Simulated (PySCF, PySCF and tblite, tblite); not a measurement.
# 2-piperidone (C₅H₉NO): a path driven as ring inversion, and NMR exchange, part 2 of 2

PySCF and tblite. Atoms count from 0.

### 10 Shieldings, saddle of leg 1: PBE0/pcSseg-1

What the job is given:

```
{"job": {"kind": "nmr", "xc": "PBE0", "basis": "pcSseg-1", "pop": false}, "charge": 0, "multiplicity": 1}
O     -1.420898    -2.402266    -0.271787
C     -0.776947    -1.374912    -0.243605
C     -1.347191     0.002813    -0.501717
C     -0.733148     0.974587     0.500515
C      0.761149     1.121131     0.226222
C      1.430398    -0.239061    -0.061043
N      0.530967    -1.359286     0.099775
H     -1.103650     0.306838    -1.522543
H     -2.431764    -0.046880    -0.408230
H     -1.215399     1.950865     0.433325
H     -0.892848     0.589236     1.509474
H      0.900605     1.773195    -0.637332
H      1.242579     1.599738     1.079276
H      2.272298    -0.395953     0.618004
H      1.831946    -0.237510    -1.084339
H      0.951899    -2.262535     0.264007
```

The log of the run:

```text
coarse grid: 13160 points
cycle   1  E = -325.3385611519  dE =  1.125e+00  |g| = 8.338e-01  |ddm| = 3.525e+00
cycle   2  E = -324.8999507434  dE =  4.386e-01  |g| = 1.707e+00  |ddm| = 2.545e+00
cycle   3  E = -325.4714715005  dE = -5.715e-01  |g| = 2.055e-01  |ddm| = 1.955e+00
cycle   4  E = -325.4799347474  dE = -8.463e-03  |g| = 7.746e-02  |ddm| = 2.102e-01
cycle   5  E = -325.4811809158  dE = -1.246e-03  |g| = 1.492e-02  |ddm| = 6.067e-02
cycle   6  E = -325.4812230207  dE = -4.210e-05  |g| = 6.240e-03  |ddm| = 1.479e-02
cycle   7  E = -325.4812311026  dE = -8.082e-06  |g| = 1.076e-03  |ddm| = 5.048e-03
final grid: 126592 points
cycle   8  E = -325.5318004835  dE = -2.000e-05  |g| = 1.385e-02  |ddm| = 2.876e-02
cycle   9  E = -325.5316975191  dE =  1.030e-04  |g| = 2.694e-02  |ddm| = 3.023e-02
cycle  10  E = -325.5318387565  dE = -1.412e-04  |g| = 2.404e-03  |ddm| = 2.136e-02
cycle  11  E = -325.5318400070  dE = -1.250e-06  |g| = 2.186e-04  |ddm| = 1.920e-03
cycle  12  E = -325.5318400172  dE = -1.017e-08  |g| = 6.019e-05  |ddm| = 2.883e-04
cycle  13  E = -325.5318400178  dE = -6.402e-10  |g| = 2.952e-05  |ddm| = 7.914e-05
converged SCF energy = -325.5318400178

GIAO shielding tensors (ppm)
atom      isotropic    diamagn.    paramagn.     s11        s22        s33       span
  0 O      -95.894     396.931    -492.824   -377.921   -203.565    293.805    671.726
  1 C       13.043     244.104    -231.061    -77.647     17.583     99.193    176.840
  2 C      150.802     251.433    -100.631    139.525    151.209    161.672     22.147
  3 C      162.720     247.129     -84.409    154.402    165.169    168.591     14.189
  4 C      163.742     247.511     -83.769    154.127    166.255    170.845     16.718
  5 C      147.094     242.809     -95.715    127.324    144.637    169.322     41.998
  6 N      144.893     327.270    -182.377     48.315    154.304    232.061    183.746
  7 H       29.904      30.544      -0.641     26.867     28.130     34.715      7.847
  8 H       29.393      29.683      -0.290     24.953     28.005     35.222     10.269
  9 H       29.866      29.703       0.163     24.783     27.866     36.950     12.167
 10 H       30.088      30.564      -0.476     26.185     27.884     36.195     10.010
 11 H       30.087      30.425      -0.339     25.471     28.353     36.436     10.965
 12 H       29.717      29.682       0.035     24.892     27.742     36.518     11.625
 13 H       28.355      28.776      -0.421     22.992     27.701     34.372     11.380
 14 H       28.112      29.083      -0.971     22.703     27.084     34.548     11.844
 15 H       27.480      32.067      -4.587     21.391     26.012     35.037     13.646
```

It took 17 s on 1 thread of Arm Neoverse V1, shared host; peak memory 0.82 GiB.

In short: HOMO -6.96 eV, LUMO 0.95 eV; dipole 4.26 D.

### 11 Single-point energy, minimum 1: PBE0/pcSseg-1

What the job is given:

```
{"job": {"kind": "sp", "xc": "PBE0", "basis": "pcSseg-1", "pop": false}, "charge": 0, "multiplicity": 1}
O     -1.314425    -2.394101     0.301965
C     -0.693536    -1.406148    -0.026164
C     -1.317598    -0.104635    -0.485508
C     -0.753053     1.109705     0.266916
C      0.751160     0.971767     0.548371
C      1.360651    -0.133818    -0.316586
N      0.657485    -1.366769    -0.060704
H     -1.105657    -0.007927    -1.553385
H     -2.397802    -0.166820    -0.359262
H     -0.946938     2.004320    -0.327166
H     -1.288208     1.222853     1.210123
H      1.268986     1.912456     0.361189
H      0.908698     0.704586     1.594894
H      2.417470    -0.268546    -0.082283
H      1.276520     0.134747    -1.377297
H      1.159199    -2.178160     0.264495
```

The log of the run:

```text
coarse grid: 13160 points
cycle   1  E = -325.3385729854  dE =  1.128e+00  |g| = 8.339e-01  |ddm| = 3.540e+00
cycle   2  E = -324.8992752433  dE =  4.393e-01  |g| = 1.708e+00  |ddm| = 2.540e+00
cycle   3  E = -325.4716813669  dE = -5.724e-01  |g| = 2.044e-01  |ddm| = 1.947e+00
cycle   4  E = -325.4800513526  dE = -8.370e-03  |g| = 7.751e-02  |ddm| = 2.087e-01
cycle   5  E = -325.4813040251  dE = -1.253e-03  |g| = 1.448e-02  |ddm| = 5.944e-02
cycle   6  E = -325.4813430700  dE = -3.904e-05  |g| = 6.233e-03  |ddm| = 1.409e-02
cycle   7  E = -325.4813511278  dE = -8.058e-06  |g| = 1.102e-03  |ddm| = 4.921e-03
final grid: 126592 points
cycle   8  E = -325.5320095371  dE = -2.622e-05  |g| = 1.381e-02  |ddm| = 3.246e-02
cycle   9  E = -325.5319078303  dE =  1.017e-04  |g| = 2.682e-02  |ddm| = 2.980e-02
cycle  10  E = -325.5320474853  dE = -1.397e-04  |g| = 2.392e-03  |ddm| = 2.113e-02
cycle  11  E = -325.5320487154  dE = -1.230e-06  |g| = 2.636e-04  |ddm| = 1.964e-03
cycle  12  E = -325.5320487298  dE = -1.446e-08  |g| = 7.370e-05  |ddm| = 3.146e-04
cycle  13  E = -325.5320487308  dE = -9.337e-10  |g| = 3.749e-05  |ddm| = 8.996e-05
cycle  14  E = -325.5320487310  dE = -2.761e-10  |g| = 6.496e-06  |ddm| = 2.787e-05
converged SCF energy = -325.5320487310
```

It took 9.1 s on 1 thread of Arm Neoverse V1, shared host; peak memory 0.6 GiB.

In short: HOMO -6.97 eV, LUMO 0.85 eV; dipole 4.28 D.

**Single-point energy, saddle of leg 2: PBE0/pcSseg-1**

What the job is given:

```
{"job": {"kind": "sp", "xc": "PBE0", "basis": "pcSseg-1", "pop": false}, "charge": 0, "multiplicity": 1}
O     -1.199034    -2.477343     0.156306
C     -0.640800    -1.422203    -0.065266
C     -1.403737    -0.133756    -0.314407
C     -0.697025     1.171107     0.095722
C      0.707205     0.921989     0.637796
C      1.413737    -0.087200    -0.261954
N      0.702141    -1.339954    -0.179348
H     -1.607171    -0.123715    -1.388594
H     -2.366706    -0.235949     0.186720
H     -0.626390     1.831454    -0.770870
H     -1.288323     1.689327     0.851357
H      1.268400     1.855795     0.678609
H      0.651699     0.508394     1.646831
H      2.446471    -0.243343     0.055541
H      1.423047     0.280240    -1.296794
H      1.216488    -2.194844    -0.031650
```

The log of the run:

```text
coarse grid: 13160 points
cycle   1  E = -325.3363986179  dE =  1.129e+00  |g| = 8.396e-01  |ddm| = 3.529e+00
cycle   2  E = -324.8871680624  dE =  4.492e-01  |g| = 1.724e+00  |ddm| = 2.553e+00
cycle   3  E = -325.4708679985  dE = -5.837e-01  |g| = 2.074e-01  |ddm| = 1.958e+00
cycle   4  E = -325.4794882255  dE = -8.620e-03  |g| = 7.862e-02  |ddm| = 2.128e-01
cycle   5  E = -325.4807749431  dE = -1.287e-03  |g| = 1.503e-02  |ddm| = 6.014e-02
cycle   6  E = -325.4808176439  dE = -4.270e-05  |g| = 6.317e-03  |ddm| = 1.462e-02
cycle   7  E = -325.4808259179  dE = -8.274e-06  |g| = 1.088e-03  |ddm| = 4.980e-03
final grid: 126592 points
cycle   8  E = -325.5320289544  dE = -2.255e-05  |g| = 1.378e-02  |ddm| = 3.102e-02
cycle   9  E = -325.5319284313  dE =  1.005e-04  |g| = 2.666e-02  |ddm| = 3.028e-02
cycle  10  E = -325.5320668344  dE = -1.384e-04  |g| = 2.437e-03  |ddm| = 2.131e-02
cycle  11  E = -325.5320681101  dE = -1.276e-06  |g| = 2.415e-04  |ddm| = 1.948e-03
cycle  12  E = -325.5320681224  dE = -1.235e-08  |g| = 6.142e-05  |ddm| = 3.008e-04
cycle  13  E = -325.5320681231  dE = -6.519e-10  |g| = 3.148e-05  |ddm| = 7.707e-05
converged SCF energy = -325.5320681231
```

It took 8.4 s on 1 thread of Arm Neoverse V1, shared host; peak memory 0.6 GiB.

Key values: HOMO -6.96 eV, LUMO 0.91 eV; dipole 4.26 D.

### 12 Barriers, rates and exchange

What the job is given:

```
{"job": {"smiles": "O=C1CCCCN1", "charge": 0, "mult": 1, "motion": "ring", "what": "6-membered ring", "atoms": [1, 2, 3, 4, 5, 6], "ring": [1, 2, 3, 4, 5, 6], "study": "path", "level": {"kind": "nmr", "xc": "PBE0", "basis": "pcSseg-1"}, "fields": [300, 500, 800], "first": 3, "seed": 761, "kind": "path"}, "charge": 0, "multiplicity": 1}
O     -1.331312    -2.348777    -0.730737
C     -0.738819    -1.331611    -0.430572
C     -1.441900     0.005373    -0.291917
C     -0.657199     1.026926     0.520970
C      0.771600     1.088415    -0.003993
C      1.437005    -0.262120     0.227764
N      0.601844    -1.336084    -0.261340
H     -1.601378     0.379019    -1.307667
H     -2.426213    -0.179908     0.140430
H     -1.135749     2.004998     0.447005
H     -0.646653     0.736392     1.573794
H      0.758122     1.314736    -1.071671
H      1.344057     1.865029     0.504213
H      1.624427    -0.398413     1.302995
H      2.401134    -0.308561    -0.288929
H      1.033437    -2.246470    -0.341754
```

The log of the run:

```text
stationary points (kcal/mol above the start)
  n  kind          group   xTB      DFT    lowest mode
  0  minimum      C1       0.00     0.00      97.8
  1  saddle       C1       2.53     3.70    -103.3
  2  intermediate C1       1.75     3.51      65.8
  3  saddle       C1       2.22     3.55     -97.7
  4  minimum      C1      -0.00     0.00      97.2

GFN2-xTB energies: T/K, barrier G, reaction G (kcal/mol), k forward, k back (1/s)
 150.00     2.62    -0.00   7.71e+08    7.6e+08
 200.00     2.70    -0.00   6.99e+09   6.91e+09
 250.00     2.79    -0.00   2.64e+10   2.61e+10
 298.15     2.89    -0.01   6.26e+10   6.21e+10
 350.00     3.02    -0.01   1.22e+11   1.21e+11
 400.00     3.15    -0.01   1.98e+11   1.97e+11
 500.00     3.44    -0.01   3.92e+11    3.9e+11

PBE0/pcSseg-1 + D3(BJ) energies: T/K, barrier G, reaction G (kcal/mol), k forward, k back (1/s)
 150.00     3.78    -0.00   1.34e+07   1.33e+07
 200.00     3.86    -0.00   3.27e+08   3.23e+08
 250.00     3.96    -0.00   2.25e+09   2.23e+09
 298.15     4.06    -0.00   7.88e+09   7.82e+09
 350.00     4.18    -0.00   2.08e+10   2.06e+10
 400.00     4.32    -0.01   4.19e+10   4.17e+10
 500.00     4.61    -0.01   1.13e+11   1.12e+11
```

Barriers by level (kcal/mol; entropies in cal/(mol K)). Zero-point and thermal terms come from xTB in every row. ΔG‡ leaves symmetry out; the rate counts equivalent paths (a factor of 2) and all 2 saddles; effective ΔG‡, where given, is the barrier that would give that rate by Eyring's equation alone:

```
                 level   ΔE‡  with zero-point   ΔH‡   ΔS‡  ΔG‡ (298 K)  ΔE of reaction  k at 298 K (1/s)  effective ΔG‡
              GFN2-xTB  2.53             2.50  2.09  -2.7         2.89            0.00           6.3e+10           2.72
PBE0/pcSseg-1 + D3(BJ)  3.70             3.66  3.25  -2.7         4.06            0.00           7.9e+09           3.95
```

Sites that the driver pairs across this motion, and where their lines would merge (no couplings; faster rotations or exchange between molecules can average them sooner):

```
nucleus  sites: shielding (ppm)  proton frequency (MHz)  spread (Hz)  coalescence (K)  lines at 298 K
     ¹H   H9: 29.83; H10: 30.21                     300          114               81               1
     ¹H   H9: 29.83; H10: 30.21                     500          190               82               1
     ¹H   H9: 29.83; H10: 30.21                     800          304               84               1
     ¹H  H11: 30.13; H12: 29.99                     300           43               77               1
     ¹H  H11: 30.13; H12: 29.99                     500           72               79               1
     ¹H  H11: 30.13; H12: 29.99                     800          116               81               1
     ¹H    H7: 29.48; H8: 29.39                     300           28               76               1
     ¹H    H7: 29.48; H8: 29.39                     500           47               78               1
     ¹H    H7: 29.48; H8: 29.39                     800           75               79               1
     ¹H  H13: 28.24; H14: 28.30                     300           17               75               1
     ¹H  H13: 28.24; H14: 28.30                     500           29               76               1
     ¹H  H13: 28.24; H14: 28.30                     800           46               78               1
```

### 13 Results

The summary covers parts 1 to 2.

```
                        quantity                              value
barrier (PBE0/pcSseg-1 + D3(BJ))   ΔE‡ 3.7, ΔG‡(298 K) 4.1 kcal/mol
              barrier (GFN2-xTB)                   ΔE‡ 2.5 kcal/mol
                   rate at 298 K                        7.9e+09 s⁻¹
                 end of the path  the start, renumbered or mirrored
            coalescence of ¹H H9                    84 K at 800 MHz
```

What this shows: DFT puts the top 3.7 kcal/mol above the start (xTB: 2.5); the rate from the DFT barrier is 7.9e+09 s⁻¹ at 298 K. An error of 1.4 kcal/mol changes that rate tenfold. The ¹H lines of H9 and its partners, 304 Hz apart at 800 MHz, merge at 84 K, so by this path alone the exchange at 298 K is fast for them; other paths were not followed.
